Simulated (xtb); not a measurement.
# C2H2BBrCl− (SMILES C#C[BH-](Cl)Br): GFN0-xTB

What is the vertical singlet–triplet gap of C2H2BBrCl− at GFN0-xTB? 

The calculation is run with xtb 6.7.1.

2 further runs of the same task are left out: 2 set aside as unsound or not needed.

### Step 1. The molecule

The species is C2H2BBrCl− (7 atoms), meant as a singlet with charge -1. As SMILES, `C#C[BH-](Cl)Br`. The shape is that of a GFN2-xTB optimisation.

Bond lengths: C1–C2 1.202 Å, C2–B3 1.548 Å, B3–Cl4 1.907 Å, B3–Br5 2.029 Å, C1–H6 1.054 Å, B3–H7 1.197 Å. Angles: C1–C2–B3 177.9°, C2–B3–Cl4 107.8°, C2–B3–Br5 109.1°, Cl4–B3–Br5 109.6°, C2–C1–H6 179.1°, C2–B3–H7 114.7°, Cl4–B3–H7 107.6°, Br5–B3–H7 108.0°.

### Step 2. Energy and forces at GFN0-xTB

Contents of struc.tmol:

```
$coord
     -2.501676135563      0.831082652349      2.276345192463  c
     -0.990235386565      0.343590003979      0.653580677463  c
      1.032659738063     -0.292435117786     -1.360602809731  b
      1.461022855993     -3.870896096422     -1.399304400763  cl
      4.338187572520      1.387890454970     -0.388546588484  br
     -3.848842992548      1.245083851732      3.682641579887  h
      0.508884348100      0.355703148438     -3.464113650835  h
$end
```

Launch:

```console
$ xtb --chrg -1 --json --grad --gfn0 -P 1 -- struc.tmol > run.log
```

The log of the run, cut to the lines that bear on the results:

```text
* xtb version 6.7.1
[...]
[WARNING] Please study the warnings concerning your input carefully
-1- prog_main_parseArguments: The use of '--gfn0' is discouraged, please use '--gfn 0' next time
########################################################################
[...]
          :  # basis functions                  36          :
[...]
          :  # electrons                        28          :
[...]
 Zeroth order Hamiltonian       ...        0 min,  0.000 sec ( 14.915%)
[...]
         ::                     SUMMARY                     ::
         :::::::::::::::::::::::::::::::::::::::::::::::::::::
         :: total energy             -16.065842606456 Eh    ::
         :: gradient norm              0.020874801760 Eh/a0 ::
         :: HOMO-LUMO gap              5.144866694557 eV    ::
         ::.................................................::
         :: H0 energy                -15.012327934616 Eh    ::
         :: repulsion energy           0.168005742124 Eh    ::
         :: electrostat energy        -1.206328813014 Eh    ::
         :: -> Gsolv                   0.000000000000 Eh    ::
         ::    -> Gsasa                0.000000000000 Eh    ::
         ::    -> Gshift               0.000000000000 Eh    ::
         :: dispersion energy         -0.002334552555 Eh    ::
         :: short-range corr.         -0.012857048396 Eh    ::
         :: add. restraining           0.000000000000 Eh    ::
         :: total charge              -1.000000000000 e     ::
         :::::::::::::::::::::::::::::::::::::::::::::::::::::
[...]
        14        2.0000           -0.4169487             -11.3458 (HOMO)
        15                         -0.2278783              -6.2009 (LUMO)
[...]
     #   Z          covCN         q      C6AA      α(0)
     1   6          1.909    -0.431    46.185    10.963
     2   6          1.936     0.033    30.764     8.947
     3   5          3.474    -0.065    38.198    10.044
     4  17          0.894    -0.331   107.677    15.862
     5  35          0.955    -0.356   190.514    22.269
     6   1          0.928     0.103     1.754     2.071
     7   1          0.928     0.047     2.361     2.403
[...]
     #   Z sym  total        # sym  WBO       # sym  WBO       # sym  WBO
 ---------------------------------------------------------------------------
     1   6      3.970 --     2      2.915     6      0.963
     2   6      3.790 --     1      2.915     3      0.835
     3   5      3.033 --     7      0.844     2      0.835     5      0.692
                             4      0.625
     4  17      0.708 --     3      0.625
     5  35      0.802 --     3      0.692
     6   1      0.986 --     1      0.963
     7   1      0.886 --     3      0.844
 ---------------------------------------------------------------------------
[...]
          | TOTAL ENERGY              -16.065842606456 Eh   |
          | GRADIENT NORM               0.020874801760 Eh/α |
          | HOMO-LUMO GAP               5.144866694557 eV   |
           -------------------------------------------------
[...]
```

Standard error:

```text
normal termination of xtb
```

It took 0.03 s on 1 thread of Arm Neoverse N1, shared host.

### Step 3. The triplet

Contents of in.coord:

```
$coord angs
    -1.3238300     0.4397900     1.2045900  C
    -0.5240100     0.1818200     0.3458600  C
     0.5464600    -0.1547500    -0.7200000  B
     0.7731400    -2.0483900    -0.7404800  Cl
     2.2956700     0.7344400    -0.2056100  Br
    -2.0367200     0.6588700     1.9487700  H
     0.2692900     0.1882300    -1.8331300  H
$end
```

Launch:

```console
$ xtb in.coord -c -1 --uhf 2 --grad --gfn 0 --json > run.log
```

The log of the run, cut to the lines that bear on the results:

```text
* xtb version 6.7.1
[...]
          :  # basis functions                  36          :
[...]
          :  # electrons                        28          :
[...]
 Zeroth order Hamiltonian       ...        0 min,  0.000 sec ( 17.005%)
[...]
         ::                     SUMMARY                     ::
         :::::::::::::::::::::::::::::::::::::::::::::::::::::
         :: total energy             -15.877823361638 Eh    ::
         :: gradient norm              0.246206560258 Eh/a0 ::
         :: HOMO-LUMO gap              0.117238192361 eV    ::
         ::.................................................::
         :: H0 energy                -14.824308689802 Eh    ::
         :: repulsion energy           0.168005742128 Eh    ::
         :: electrostat energy        -1.206328813014 Eh    ::
         :: -> Gsolv                   0.000000000000 Eh    ::
         ::    -> Gsasa                0.000000000000 Eh    ::
         ::    -> Gshift               0.000000000000 Eh    ::
         :: dispersion energy         -0.002334552555 Eh    ::
         :: short-range corr.         -0.012857048396 Eh    ::
         :: add. restraining           0.000000000000 Eh    ::
         :: total charge              -1.000000000000 e     ::
         :::::::::::::::::::::::::::::::::::::::::::::::::::::
[...]
        15        0.9061           -0.2278783              -6.2009 (HOMO)
        16        0.0939           -0.2235699              -6.0836 (LUMO)
[...]
     #   Z          covCN         q      C6AA      α(0)
     1   6          1.909    -0.431    46.185    10.963
     2   6          1.936     0.033    30.764     8.947
     3   5          3.474    -0.065    38.198    10.044
     4  17          0.894    -0.331   107.677    15.862
     5  35          0.955    -0.356   190.514    22.269
     6   1          0.928     0.103     1.754     2.071
     7   1          0.928     0.047     2.361     2.403
[...]
          | TOTAL ENERGY              -15.877823361638 Eh   |
          | GRADIENT NORM               0.246206560258 Eh/α |
          | HOMO-LUMO GAP               0.117238192361 eV   |
           -------------------------------------------------
[...]
```

Standard error:

```text
normal termination of xtb
```

Wall time 0.03 s (1 thread of Arm Neoverse N1, shared host).

### Step 4. What came out

Level: GFN0-xTB.

```
                                        quantity         value
                           singlet: total energy  -16.06584 Eh
                            singlet: HOMO energy     -11.35 eV
                            singlet: LUMO energy      -6.20 eV
                          singlet: HOMO–LUMO gap       5.14 eV
                      singlet: dispersion energy  -6.13 kJ/mol
               singlet: largest force on an atom    0.738 eV/Å
         singlet: mean polarisability (D4 model)    72.6 bohr³
                           triplet: total energy  -15.87782 Eh
            triplet: HOMO energy (partly filled)      -6.20 eV
                            triplet: LUMO energy      -6.08 eV
                      triplet: dispersion energy  -6.13 kJ/mol
               triplet: largest force on an atom    9.317 eV/Å
         triplet: mean polarisability (D4 model)    72.6 bohr³
vertical energy of the triplet above the singlet      5.116 eV
```

The method runs without spin polarisation, so open shells lack the exchange term that lowers high spin: such gaps come out too high and can have the wrong sign. The largest force (singlet) is 0.74 eV/Å: the shape isn't a stationary point for this species at this level. At this shape the triplet lies 5.12 eV (494 kJ/mol) above the singlet. For an anion a state so high probably lies above electron detachment.
